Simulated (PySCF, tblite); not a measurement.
# C₈H₁₃NSn: NMR shieldings

Wanted: NMR shieldings for C₈H₁₃NSn (`[CH3][Sn]([CH3])([CH3])[c]1cccnc1`).

Computed with tblite 0.8.0 and PySCF 2.14.0 and routines of our own; the level stands in each step. Atoms count from 0.

2 further runs of the same task are left out: 2 for a basis unfit for spin-orbit shieldings.

## Step 1: The system as given

23 atoms, charge 0, multiplicity 1; geometry from: force field or distance geometry start.

## Step 2: Optimising the geometry with GFN2-xTB

Job settings and geometry (Å):

```
{"job": {"kind": "relax", "xc": "GFN2-xTB", "basis": "xTB"}, "charge": 0, "multiplicity": 1}
C     -1.592500     2.065000     0.711900
Sn    -1.161500     0.057900     0.127000
C     -2.065500    -0.372400    -1.747500
C     -1.916200    -1.287100     1.609500
C      0.939300    -0.190500    -0.030100
C      1.739200     0.882100    -0.437400
C      3.122400     0.705000    -0.578700
C      3.680900    -0.551800    -0.319600
N      2.878400    -1.593800     0.050100
C      1.525300    -1.436800     0.196700
H     -1.241400     2.762000    -0.072800
H     -2.701500     2.180000     0.834500
H     -1.101200     2.297100     1.683800
H     -1.676000     0.329700    -2.519000
H     -1.846700    -1.403800    -2.045100
H     -3.175900    -0.241100    -1.650600
H     -1.714200    -2.335900     1.306100
H     -3.010000    -1.148800     1.728300
H     -1.413900    -1.093800     2.593200
H      1.309300     1.853000    -0.626800
H      3.750500     1.533300    -0.873200
H      4.739100    -0.709400    -0.427700
H      0.927500    -2.273000     0.497700
```

The run is started by

```console
> OMP_NUM_THREADS=1 python heavy_run.py task.json out
```

The driver reads the jobs from task.json and runs them one after another.

The program printed:

```text
step      E/eV     max force
  0    -780.22734    3.181
  1    -780.49558    1.050
  2    -780.56365    0.826
  3    -780.60055    0.415
  4    -780.62119    0.274
  5    -780.63681    0.366
  6    -780.64561    0.305
  7    -780.65681    0.282
  8    -780.66610    0.229
  9    -780.67182    0.182
 10    -780.67509    0.174
 11    -780.67799    0.124
 12    -780.68048    0.092
 13    -780.68193    0.108
 14    -780.68261    0.069
 15    -780.68302    0.040
 16    -780.68333    0.039
 17    -780.68355    0.052
 18    -780.68368    0.040
 19    -780.68375    0.018
 20    -780.68380    0.021
 21    -780.68385    0.020
 22    -780.68390    0.022
 23    -780.68393    0.015
 24    -780.68396    0.010
```

Relaxation path:

```csv
step,energy from step 0 (eV),largest force (eV/Å)
0,0.0000,3.1812
1,-0.2682,1.0497
2,-0.3363,0.8263
3,-0.3732,0.4152
4,-0.3938,0.2743
5,-0.4095,0.3657
6,-0.4183,0.3049
7,-0.4295,0.2815
8,-0.4388,0.2294
9,-0.4445,0.1815
10,-0.4477,0.1736
11,-0.4506,0.1242
12,-0.4531,0.0915
13,-0.4546,0.1076
14,-0.4553,0.0692
15,-0.4557,0.0399
16,-0.4560,0.0388
17,-0.4562,0.0521
18,-0.4563,0.0401
19,-0.4564,0.0178
20,-0.4565,0.0214
21,-0.4565,0.0199
22,-0.4566,0.0222
23,-0.4566,0.0146
24,-0.4566,0.0102
```

Close pairs (by a distance rule), those that changed most:

```
  bond  before (Å)  after (Å)  change (Å)
Sn1–C2       2.125      2.198      +0.073
C0–Sn1       2.135      2.199      +0.064
Sn1–C4       2.121      2.181      +0.060
Sn1–C3       2.139      2.196      +0.056
 N8–C9       1.370      1.319      -0.051
 C7–N8       1.366      1.321      -0.045
C2–H15       1.122      1.084      -0.039
C0–H11       1.122      1.084      -0.038
```

The end geometry stands in the next job.

## Step 3: Harmonic vibrations with GFN2-xTB

Job settings and geometry (Å):

```
{"job": {"kind": "ir", "xc": "GFN2-xTB", "basis": "xTB"}, "charge": 0, "multiplicity": 1}
C     -1.616659     2.126339     0.729009
Sn    -1.184874     0.051372     0.142823
C     -2.109719    -0.380285    -1.804099
C     -1.941405    -1.338998     1.664306
C      0.975334    -0.178250    -0.052735
C      1.777859     0.886061    -0.437391
C      3.142570     0.699510    -0.574337
C      3.657949    -0.560248    -0.318207
N      2.907760    -1.583096     0.050536
C      1.608663    -1.392617     0.177752
H     -1.273432     2.823068    -0.027477
H     -2.685052     2.257713     0.853637
H     -1.127909     2.364303     1.667139
H     -1.728183     0.296015    -2.560622
H     -1.888802    -1.397540    -2.106353
H     -3.184899    -0.261055    -1.741728
H     -1.754120    -2.366057     1.373250
H     -3.009926    -1.205959     1.785983
H     -1.458918    -1.154869     2.617349
H      1.341909     1.857104    -0.628238
H      3.787527     1.512688    -0.873044
H      4.717211    -0.764822    -0.410698
H      1.042365    -2.263391     0.483225
```

The program printed:

```text
mode    cm-1     km/mol
  1     -12.1      1.06
  2      58.6      0.13
  3      68.0      0.20
  4      83.2      0.28
  5      85.8      0.06
  6      86.4      0.01
  7     120.0      3.47
  8     122.4      0.76
  9     123.3      1.53
 10     158.6      3.56
 11     201.1      4.37
 12     230.0     12.72
 13     344.5      4.43
 14     407.4      1.65
 15     435.9     30.87
 16     495.7     55.79
 17     497.6     53.77
 18     591.3      8.73
 19     653.5      1.93
 20     684.3      0.14
 21     685.3     10.41
 22     713.3     30.76
 23     715.8     42.04
 24     760.8      3.04
 25     763.0     90.43
 26     766.3     96.83
 27     767.9    204.25
 28     895.9      0.40
 29     911.7      0.14
 30     923.8      0.02
 31     982.7     24.35
 32    1094.5      2.55
 33    1112.8      0.60
 34    1144.6      0.76
 35    1198.8      2.46
 36    1265.0      6.30
 37    1266.7      4.65
 38    1274.7      0.86
 39    1280.2      4.92
 40    1281.3      1.31
 41    1386.7     11.06
 42    1433.7      3.27
 43    1451.2      0.10
 44    1451.9      0.13
 45    1453.5      0.18
 46    1457.7      1.48
 47    1459.3      1.60
 48    1461.3      1.44
 49    1560.4      3.23
 50    1566.4     54.15
 51    3031.8     19.55
 52    3035.9     13.35
 53    3036.9      3.01
 54    3038.8      1.68
 55    3040.5      6.45
 56    3043.3     32.42
 57    3045.5     27.14
 58    3046.9      9.63
 59    3047.0     11.84
 60    3048.3     86.74
 61    3049.9     37.29
 62    3051.1     59.50
 63    3078.5     67.92
```

Which atoms move in the most intense modes:

```csv
cm⁻¹,km/mol,atoms
496,55.8,"C0 37 %, C2 33 %, Sn1 15 %"
763,90.4,"H10 25 %, H16 21 %, H12 13 %"
766,96.8,"H14 27 %, H13 15 %, H12 10 %"
768,204.2,"H15 18 %, H18 18 %, H17 16 %, H13 13 %"
1566,54.1,"C7 31 %, C6 18 %, C9 17 %, C4 16 %"
3048,86.7,"H19 39 %, H16 19 %, H14 11 %"
3051,59.5,"H15 30 %, H17 26 %, H11 25 %"
3078,67.9,H20 86 %
```

## Step 4: Geometry optimisation at PBE0-D3(BJ)/def2-SVP

The job, as its differences from that of step 3:

```diff
@@ -1,2 +1,2 @@
-{"job": {"kind": "ir", "xc": "GFN2-xTB", "basis": "xTB"}, "charge": 0, "multiplicity": 1}
+{"job": {"xc": "PBE0", "basis": "def2-SVP", "d3": "d3bj", "grid": 1, "maxiter": 30, "kind": "geom"}, "charge": 0, "multiplicity": 1}
 C     -1.616659     2.126339     0.729009
```

The program printed:

```text
step   0  E = -581.02535132  max force = 0.020236
step   1  E = -581.02931755  max force = 0.006531
step   2  E = -581.02964890  max force = 0.001896
step   3  E = -581.02975835  max force = 0.002227
step   4  E = -581.02969836  max force = 0.002947
step   5  E = -581.02980056  max force = 0.000378
step   6  E = -581.02980613  max force = 0.000164
optimisation converged
```

Wall time 3.9 min (1 thread of Arm Neoverse V1, shared host); peak memory 1.1 GiB.

The steps of the relaxation: (the energy doesn't fall at every step)

| step | energy from step 0 (eV) | largest force component (eV/Å) |
| --- | --- | --- |
| 0 | 0.0000 | 1.0406 |
| 1 | -0.1079 | 0.3358 |
| 2 | -0.1169 | 0.0975 |
| 3 | -0.1199 | 0.1145 |
| 4 | -0.1183 | 0.1515 |
| 5 | -0.1211 | 0.0194 |
| 6 | -0.1212 | 0.0084 |

Distances of close pairs at the start and the end, largest changes first:

```csv
bond,before (Å),after (Å),change (Å)
C0–Sn1,2.199,2.153,-0.046
Sn1–C2,2.198,2.153,-0.045
Sn1–C3,2.196,2.151,-0.045
Sn1–C4,2.181,2.156,-0.025
C2–H15,1.084,1.100,+0.016
C0–H11,1.084,1.100,+0.016
C3–H17,1.084,1.099,+0.016
C3–H16,1.084,1.100,+0.016
```

Where it ended (Å):

```
atom    x (Å)    y (Å)    z (Å)
  C0  -1.6032   1.9990   0.9438
 Sn1  -1.2047   0.0384   0.1482
  C2  -2.1381  -0.1832  -1.7798
  C3  -1.8735  -1.5029   1.4911
  C4   0.9303  -0.1527  -0.0820
  C5   1.7398   0.9252  -0.4604
  C6   3.1135   0.7418  -0.5989
  C7   3.6391  -0.5262  -0.3520
  N8   2.8942  -1.5665   0.0109
  C9   1.5829  -1.3738   0.1400
 H10  -1.2592   2.7748   0.2442
 H11  -2.6826   2.1319   1.1057
 H12  -1.0819   2.1328   1.9024
 H13  -1.7316   0.5566  -2.4842
 H14  -1.9449  -1.1896  -2.1779
 H15  -3.2250  -0.0365  -1.7000
 H16  -1.6388  -2.4965   1.0827
 H17  -2.9612  -1.4340   1.6359
 H18  -1.3794  -1.3976   2.4676
 H19   1.3069   1.9138  -0.6455
 H20   3.7693   1.5652  -0.8915
 H21   4.7162  -0.7068  -0.4520
 H22   1.0077  -2.2575   0.4463
```

```csv
at the end point,value
point group (found at 0.08 Å tolerance),C1
"rotational constants (GHz, main isotopes)","1.721, 0.525, 0.482"
dipole moment (D),2.46
```

## Step 5: NMR shieldings: PBE/pcSseg-1 Sn:x2c-TZVPall-2c (max_cycle 93; scale 1.3), spin-free

Job settings and geometry (Å):

```
{"job": {"kind": "hnmr", "xc": "PBE", "basis": {"default": "pcSseg-1", "Sn": "x2c-TZVPall-2c"}, "rel": "sf", "scf": {"max_cycle": 93}}, "charge": 0, "multiplicity": 1}
C     -2.084122     2.598712     1.226989
Sn    -1.566065     0.049946     0.192646
C     -2.779594    -0.238133    -2.313685
C     -2.435532    -1.953723     1.938464
C      1.209359    -0.198454    -0.106595
C      2.261732     1.202804    -0.598468
C      4.047543     0.964375    -0.778510
C      4.730826    -0.684030    -0.457595
N      3.762448    -2.036470     0.014154
C      2.057829    -1.785963     0.182064
H     -1.636966     3.607226     0.317467
H     -3.487367     2.771408     1.437380
H     -1.406421     2.772582     2.473180
H     -2.251071     0.723523    -3.229465
H     -2.528334    -1.546479    -2.831206
H     -4.192523    -0.047453    -2.210027
H     -2.130450    -3.245458     1.407471
H     -3.849599    -1.864173     2.126617
H     -1.793204    -1.816903     3.207818
H      1.698922     2.487967    -0.839127
H      4.900146     2.034812    -1.158962
H      6.131009    -0.918876    -0.587596
H      1.310030    -2.934790     0.580180
```

With the program's defaults for keys left out, this is: PBE/pcSseg-1 Sn:x2c-TZVPall-2c GIAO NMR shielding, spin-free X2C, Gaussian nuclei, gas phase.

The program printed:

```text
spin-free SCF
final grid: 184536 points
cycle   1  E = -6542.0426416436  dE = -1.862e+00  |g| = 3.564e-01  |ddm| = 3.757e+00
cycle   2  E = -6541.5490682064  dE =  4.936e-01  |g| = 1.342e+00  |ddm| = 1.434e+00
cycle   3  E = -6542.0406157234  dE = -4.915e-01  |g| = 3.969e-01  |ddm| = 1.197e+00
cycle   4  E = -6542.0693884462  dE = -2.877e-02  |g| = 1.819e-01  |ddm| = 4.371e-01
cycle   5  E = -6542.0722145070  dE = -2.826e-03  |g| = 1.575e-01  |ddm| = 3.028e-01
cycle   6  E = -6542.0799622030  dE = -7.748e-03  |g| = 5.258e-02  |ddm| = 1.559e-01
cycle   7  E = -6542.0806512013  dE = -6.890e-04  |g| = 2.801e-02  |ddm| = 8.545e-02
cycle   8  E = -6542.0808480994  dE = -1.969e-04  |g| = 1.678e-02  |ddm| = 4.313e-02
cycle   9  E = -6542.0809242672  dE = -7.617e-05  |g| = 7.002e-03  |ddm| = 1.753e-02
cycle  10  E = -6542.0809411103  dE = -1.684e-05  |g| = 3.019e-03  |ddm| = 9.935e-03
cycle  11  E = -6542.0809398496  dE =  1.261e-06  |g| = 3.819e-03  |ddm| = 5.496e-03
cycle  12  E = -6542.0809440829  dE = -4.233e-06  |g| = 6.293e-04  |ddm| = 3.931e-03
cycle  13  E = -6542.0809438929  dE =  1.900e-07  |g| = 8.611e-04  |ddm| = 1.533e-03
cycle  14  E = -6542.0809441075  dE = -2.146e-07  |g| = 4.316e-04  |ddm| = 1.120e-03
cycle  15  E = -6542.0809441446  dE = -3.705e-08  |g| = 2.799e-04  |ddm| = 5.281e-04
cycle  16  E = -6542.0809441261  dE =  1.847e-08  |g| = 3.480e-04  |ddm| = 5.398e-04
cycle  17  E = -6542.0809441624  dE = -3.632e-08  |g| = 1.412e-04  |ddm| = 4.232e-04
cycle  18  E = -6542.0809441598  dE =  2.647e-09  |g| = 1.632e-04  |ddm| = 2.186e-04
cycle  19  E = -6542.0809441618  dE = -2.027e-09  |g| = 1.512e-04  |ddm| = 2.810e-04
cycle  20  E = -6542.0809441686  dE = -6.782e-09  |g| = 5.749e-05  |ddm| = 1.414e-04
converged SCF energy = -6542.0809441686
check of the scalar solution
cycle   1  E = -6542.0809441686  dE = -6.542e+03  |FDS-SDF| = 5.749e-05
cycle   2  E = -6542.0809441465  dE =  2.208e-08  |FDS-SDF| = 2.886e-04
cycle   3  E = -6542.0809441690  dE = -2.253e-08  |FDS-SDF| = 4.409e-05
converged, E = -6542.0809441690

Field gradients (au) and densities at the nuclei (bohr^-3)
atom        Vxx        Vyy        Vzz        centre      nuclear mean
  0 C     -0.0237    -0.0330     0.0567        114.680        114.680
  1 Sn    -0.3707    -0.3783     0.7490     173858.325     172652.506
  2 C     -0.0284    -0.0365     0.0649        114.682        114.682
  3 C     -0.0258    -0.0343     0.0602        114.678        114.678
  4 C     -0.0131    -0.0348     0.0479        115.066        115.066
  5 C     -0.0138    -0.0426     0.0564        114.747        114.747
  6 C      0.0011     0.0694    -0.0705        114.708        114.708
  7 C     -0.0239    -0.0541     0.0780        114.760        114.760
  8 N     -0.1978    -0.3915     0.5893        187.102        187.101
  9 C     -0.0180    -0.0755     0.0935        114.823        114.823
 10 H     -0.0136    -0.0155     0.0291          0.284          0.284
 11 H     -0.0136    -0.0153     0.0290          0.284          0.284
 12 H     -0.0131    -0.0152     0.0283          0.283          0.283
 13 H     -0.0136    -0.0151     0.0286          0.283          0.283
 14 H     -0.0135    -0.0150     0.0285          0.283          0.283
 15 H     -0.0136    -0.0153     0.0289          0.284          0.284
 16 H     -0.0134    -0.0154     0.0288          0.284          0.284
 17 H     -0.0137    -0.0153     0.0289          0.284          0.284
 18 H     -0.0131    -0.0151     0.0282          0.283          0.283
 19 H     -0.0083    -0.0187     0.0270          0.279          0.279
 20 H     -0.0083    -0.0197     0.0280          0.279          0.279
 21 H     -0.0081    -0.0173     0.0254          0.275          0.275
 22 H     -0.0083    -0.0173     0.0256          0.276          0.276
without picture change
  1 Sn                           0.8162                    354987.558

Core orbital energies (eV)
atom   shell        mean    spread
  1 Sn 1s       -28959.695   0.000
  1 Sn 2s        -4372.670   0.000
  1 Sn 3s         -844.595   0.000
  1 Sn 4s         -134.576   0.000
  1 Sn 2p        -3928.060   0.006
  1 Sn 3p         -699.049   0.017
  1 Sn 4p          -90.563   0.038
  1 Sn 3d         -473.554   0.015
  1 Sn 4d          -26.652   0.045

Shielding tensors (ppm)
atom      isotropic    diamagn.    paramagn.     s11        s22        s33       span
  0 C        30.97      249.06     -218.09      -3.36       1.44      94.82      98.18
  1 Sn     2043.73     5136.35    -3092.63    1919.68    2087.28    2124.22     204.53
  2 C        27.26      248.89     -221.63      -7.39      -5.30      94.46     101.85
  3 C        31.12      248.82     -217.71      -2.68       1.04      94.99      97.67
  4 C      -185.41      259.08     -444.50    -254.38    -244.39     -57.47     196.90
  5 C      -124.49      257.77     -382.26    -288.60     -96.90      12.02     300.61
  6 C      -116.12      254.88     -371.01    -266.05     -97.10      14.78     280.83
  7 C      -134.84      252.56     -387.40    -330.81     -88.64      14.93     345.74
  8 N      -490.61      315.01     -805.62    -700.94    -575.55    -195.33     505.61
  9 C      -142.06      256.93     -399.00    -334.65     -91.26      -0.28     334.37
 10 H        22.42       24.67       -2.26      20.42      21.56      25.26       4.84
 11 H        22.58       22.01        0.57      20.76      21.60      25.40       4.64
 12 H        22.47       24.38       -1.90      20.46      21.64      25.32       4.87
 13 H        22.47       24.42       -1.95      20.73      21.41      25.27       4.54
 14 H        22.46       24.04       -1.58      20.67      21.43      25.29       4.62
 15 H        22.56       21.88        0.67      20.51      21.74      25.42       4.91
 16 H        22.36       24.23       -1.87      20.34      21.50      25.24       4.89
 17 H        22.55       21.79        0.75      20.75      21.53      25.36       4.60
 18 H        22.41       24.13       -1.72      20.37      21.58      25.28       4.91
 19 H        17.43       27.04       -9.61      12.68      17.25      22.35       9.67
 20 H        17.69       20.89       -3.21      14.58      18.17      20.31       5.74
 21 H        16.62       18.76       -2.14      12.36      17.76      19.72       7.36
 22 H        16.66       25.71       -9.05      10.87      17.28      21.83      10.96
```

It took 91 s on 1 thread of Arm Neoverse V1, shared host; peak memory 1.5 GiB.

It converged, yet the result is unsound: all coordinates were scaled by 1.3.

(Continued in part 2 of 2.)
